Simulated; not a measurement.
# RaSi2 (fluorite): a single-point run

Wanted: a converged single-point run for RaSi2 (fluorite), and a check of what comes out. The structure is shown as the input types it.

Program: an electronic-structure code. Level of theory: DFT PBEsol, scalar-relativistic, plane waves, PAW. These are calculated values, not measurements.

## Step 1: Starting point

It takes space group Fm-3m (No. 225, cubic). Conventional cell: a = 7.352 Å, b = 7.352 Å, c = 7.352 Å, α = 90.00°, β = 90.00°, γ = 90.00°. Around Ra (site symmetry m-3m) lie 8 Si at 3.18 Å. Si (site symmetry -43m) has 4 Ra at 3.18 Å as nearest neighbours.

As a file:

```xyz
3
Lattice="0.0000 3.6758 3.6758 3.6758 0.0000 3.6758 3.6758 3.6758 0.0000" Properties=species:S:1:pos:R:3 pbc="T T T"
Ra    0.0000    0.0000    0.0000
Si    1.8379    1.8379    1.8379
Si    5.5136    5.5136    5.5136
```

## Step 2: Running it

The input, input.yaml:

```yaml
crystal:
  lattice:
    - [0.0, 3.6757518826, 3.6757518826]
    - [3.6757518826, 0.0, 3.6757518826]
    - [3.6757518826, 3.6757518826, 0.0]
  atoms:
    - { symbol: Ra, position: [0.0, 0.0, 0.0] }
    - { symbol: Si, position: [0.25, 0.25, 0.25] }
    - { symbol: Si, position: [0.75, 0.75, 0.75] }
basis:
  ecutwfc: 600
  ecutrho_ratio: 5
kpoints:
  mp_grid: { grid: [8, 8, 8] }
hamiltonian:
  xc: pbesol
scf:
  occupations: { method: gaussian, width: 0.05 }
  max_iter: 50
output:
  forces: true
  stress: true
magnetization:
  spin_polarized: true
  initial_magnetization: 15
```

Command:

```sh
$ dft run input.yaml --threads 4 --pin off --max-ram 4096MiB --backend cpu --events-out ev --progress --plain --runs-dir out
```

**Question.** How will this run end, and is anything wrong with its input?

The run converged and reported no error, with warnings (seeded moment not kept). Its log warns: «the starting moments were not kept: the SCF closed with an absolute magnetisation of 2.5e-6 μB, where they sum to 15 μB in size (3 sites) ...»

Look at the input: magnetization.spin_polarized is true; magnetization.initial_magnetization is 15. What could go wrong: unrealistic starting moment. The run ends with a total moment of 0.00 μB. It still converged here, which does not make the setting sound.

The test: delete magnetization.spin_polarized and magnetization.initial_magnetization (the default then holds).

Timing: of two timed runs behind this (inputs of 3 atoms), the shorter took 1.6 s of wall time and the longer 6 s, on 4 threads of Arm Neoverse V1. For example: PBEsol single point, 1.6 s. The hosts were shared with other jobs. The program was a development build.
